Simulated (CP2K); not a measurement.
# BSiH4OF (SMILES FBO[SiH3]): AM1

What is the vertical ionisation energy of BSiH4OF at AM1? 

The results are computed with CP2K 2026.2.

7 further runs of the same task are left out: 4 that didn't finish, 3 set aside as unsound or not needed. Runs told in other sessions of the task aren't counted.

## 1. Starting point

The species is BSiH4OF (8 atoms), meant as a singlet with charge 0. As SMILES, `FBO[SiH3]`. Geometry: relaxed at PBE0-D4/def2-TZVP. This is one conformer, not always the lowest.

Bond lengths: F1–B2 1.324 Å, B2–O3 1.342 Å, O3–Si4 1.655 Å, B2–H5 1.198 Å, Si4–H6 1.481 Å, Si4–H7 1.485 Å, Si4–H8 1.481 Å. Angles: F1–B2–O3 118.3°, B2–O3–Si4 134.0°, F1–B2–H5 118.6°, O3–B2–H5 123.1°, O3–Si4–H6 108.0°, O3–Si4–H7 110.1°, O3–Si4–H8 108.0°, H6–Si4–H7 110.3°, H6–Si4–H8 110.2°, H7–Si4–H8 110.3°.

## 2. A single-point energy at AM1

The input, run.inp:

```
&GLOBAL
  PROJECT_NAME run
  RUN_TYPE ENERGY
  PRINT_LEVEL MEDIUM
&END GLOBAL

&FORCE_EVAL
  METHOD QUICKSTEP
  &DFT
    CHARGE 0
    MULTIPLICITY 1
    ! Quickstep
    &QS
      METHOD AM1
      EPS_DEFAULT 1.0E-10
      &SE
        &COULOMB
          CUTOFF [angstrom] 50
          RC_RANGE [angstrom] 0
        &END COULOMB
        &EXCHANGE
          CUTOFF [angstrom] 50
          RC_RANGE [angstrom] 0
        &END EXCHANGE
      &END SE
    &END QS
    &POISSON
      PERIODIC NONE
      POISSON_SOLVER ANALYTIC
    &END POISSON
    &SCF
      SCF_GUESS ATOMIC
      EPS_SCF 1.0E-07
      MAX_SCF 100
      ADDED_MOS 8
      &DIAGONALIZATION
        ALGORITHM STANDARD
      &END DIAGONALIZATION
      &MIXING
        METHOD DIRECT_P_MIXING
        ALPHA 0.4
      &END MIXING
    &END SCF
    ! extra output
    &PRINT
      &MOMENTS
        PERIODIC F
        REFERENCE COM
        MAX_MOMENT 1
      &END MOMENTS
      &MO ON
        ENERGIES T
        OCCUPATION_NUMBERS T
        NDIGITS 6
        &EACH
          QS_SCF 0
        &END EACH
        ADD_LAST NUMERIC
      &END MO
      &HIRSHFELD OFF
      &END HIRSHFELD
    &END PRINT
  &END DFT
  &SUBSYS
    ! vacuum box
    &CELL
      ABC [angstrom] 15 15.2 15.9
      PERIODIC NONE
    &END CELL
    &COORD
      F     -1.599400    -1.699200     1.426100
      B     -0.685400    -0.787600     1.133000
      O     -0.487500    -0.477100    -0.157600
      Si     0.521000     0.572800    -0.945400
      H     -0.075300    -0.278500     2.029800
      H     -0.317100     1.531000    -1.702400
      H      1.370700     1.295700     0.034600
      H      1.365000    -0.214300    -1.873700
    &END COORD
    &TOPOLOGY
      &CENTER_COORDINATES
      &END CENTER_COORDINATES
    &END TOPOLOGY
  &END SUBSYS
&END FORCE_EVAL
```

Launch:

```
OMP_NUM_THREADS=1 cp2k.psmp -i run.inp > run.out 2>&1
```

The log of the run:

```text
CP2K| version string:                                       CP2K version 2026.2
[...]
 GLOBAL| Method name                                                        CP2K
[...]
 GLOBAL| Run type                                                         ENERGY
[...]
                             - Atoms:                                          8
[...]
                             - Spherical basis functions:                     20
[...]
 Number of electrons:                                                         24
[...]
     1 P_Mix/Diag. 0.40E+00    0.0     0.79086237       -32.3978166615 -3.24E+01
[...]
    17 DIIS/Diag.  0.28E-07    0.0     0.00000010       -37.3809376868 -1.71E-13
  *** SCF run converged in    17 steps ***
  Core-core repulsion energy [eV]:                           1352.80484670973533
  Core Hamiltonian energy [eV]:                             -1656.10592791833074
  Two-electron integral energy [eV]:                        -1427.77192620983737
  Electronic energy [eV]:                                   -2369.99189102324954
  Total energy [eV]:                                        -1017.18704431351421
  Atomic reference energy [eV]:                              1009.71885722940306
  Heat of formation [kcal/mol]:                              -172.22049911571492
[...]
 SE_DIPOLE| Moment [Debye]         -1.48338282      -1.44841583       0.13906879
 SE_DIPOLE| Derivative [a.u.]       0.00000000       0.00000000       0.00000000
 ENERGY| Total FORCE_EVAL ( QS ) energy [hartree]            -37.380937686799555
[...]
```

Wall time 0.26 s (1 thread of Arm Neoverse V1, shared host).

## 3. The doublet cation

The input, calc.inp:

```
&GLOBAL
  PROJECT calc
  RUN_TYPE ENERGY
  PRINT_LEVEL MEDIUM
&END GLOBAL
&FORCE_EVAL
  METHOD Quickstep
  &DFT
    CHARGE 1
    MULTIPLICITY 2
    LSD T
    &QS
      METHOD AM1
      EPS_DEFAULT 1.0E-10
      &SE
        &COULOMB
          CUTOFF [angstrom] 50
          RC_RANGE [angstrom] 0
        &END COULOMB
        &EXCHANGE
          CUTOFF [angstrom] 50
          RC_RANGE [angstrom] 0
        &END EXCHANGE
      &END SE
    &END QS
    &POISSON
      PERIODIC NONE
      POISSON_SOLVER ANALYTIC
    &END POISSON
    &SCF
      SCF_GUESS ATOMIC
      EPS_SCF 1.0E-07
      MAX_SCF 100
      ADDED_MOS 8
      &DIAGONALIZATION
        ALGORITHM STANDARD
      &END DIAGONALIZATION
      &MIXING
        METHOD DIRECT_P_MIXING
        ALPHA 0.4
      &END MIXING
    &END SCF
    &PRINT
      &MOMENTS
        PERIODIC F
        REFERENCE COM
        MAX_MOMENT 1
      &END MOMENTS
      &MO ON
        ENERGIES T
        OCCUPATION_NUMBERS T
        NDIGITS 6
        &EACH
          QS_SCF 0
        &END EACH
        ADD_LAST NUMERIC
      &END MO
      &HIRSHFELD OFF
      &END HIRSHFELD
    &END PRINT
  &END DFT
  &SUBSYS
    &CELL
      ABC 15 15.2 15.9
      PERIODIC NONE
    &END CELL
    &COORD
      F     -1.599400    -1.699200     1.426100
      B     -0.685400    -0.787600     1.133000
      O     -0.487500    -0.477100    -0.157600
      Si     0.521000     0.572800    -0.945400
      H     -0.075300    -0.278500     2.029800
      H     -0.317100     1.531000    -1.702400
      H      1.370700     1.295700     0.034600
      H      1.365000    -0.214300    -1.873700
    &END COORD
    &TOPOLOGY
      &CENTER_COORDINATES
      &END CENTER_COORDINATES
    &END TOPOLOGY
  &END SUBSYS
&END FORCE_EVAL
```

Launch:

```
OMP_NUM_THREADS=1 cp2k.psmp calc.inp > calc.out
```

The log of the run:

```text
CP2K| version string:                                       CP2K version 2026.2
[...]
 GLOBAL| Method name                                                        CP2K
[...]
 GLOBAL| Run type                                                         ENERGY
[...]
                             - Atoms:                                          8
[...]
                             - Spherical basis functions:                     20
[...]
 Number of electrons:                                                         12
[...]
     1 P_Mix/Diag. 0.40E+00    0.0     0.39452611       -31.8787498665 -3.19E+01
[...]
    57 DIIS/Diag.  0.58E-07    0.0     0.00000008       -36.9716166005  6.39E-14
  *** SCF run converged in    57 steps ***
  Core-core repulsion energy [eV]:                           1352.80484670973533
  Core Hamiltonian energy [eV]:                             -1624.73137055857001
  Two-electron integral energy [eV]:                        -1468.24465452927370
  Electronic energy [eV]:                                   -2358.85369782320686
  Total energy [eV]:                                        -1006.04885111347164
  Atomic reference energy [eV]:                              1009.71885722940306
  Heat of formation [kcal/mol]:                                84.63235828520436
[...]
 SE_DIPOLE| Moment [Debye]         -3.87063510      -4.16426733       3.96051275
 SE_DIPOLE| Derivative [a.u.]       0.00000000       0.00000000       0.00000000
 ENERGY| Total FORCE_EVAL ( QS ) energy [hartree]            -36.971616600494016
[...]
```

It took 0.38 s on 1 thread of Arm Neoverse V1, shared host.

## 4. Summary of results

At AM1:

| quantity | value |
| --- | --- |
| singlet BSiH4OF: total energy | -37.38094 Eh |
| singlet BSiH4OF: dipole moment | 2.08 D |
| singlet BSiH4OF: HOMO energy | -11.30 eV |
| singlet BSiH4OF: LUMO energy | 0.68 eV |
| singlet BSiH4OF: HOMO–LUMO gap | 11.98 eV |
| singlet BSiH4OF: heat of formation | -172.2 kcal/mol |
| doublet cation: total energy | -36.97162 Eh |
| doublet cation: HOMO energy (highest over α and β) | -16.87 eV |
| doublet cation: LUMO energy (lowest over α and β) | -10.72 eV |
| doublet cation: heat of formation | 84.6 kcal/mol |
| vertical ionisation energy (to the doublet cation) | 11.138 eV |

**Reading.** The vertical ionisation energy comes to 11.14 eV (1075 kJ/mol).
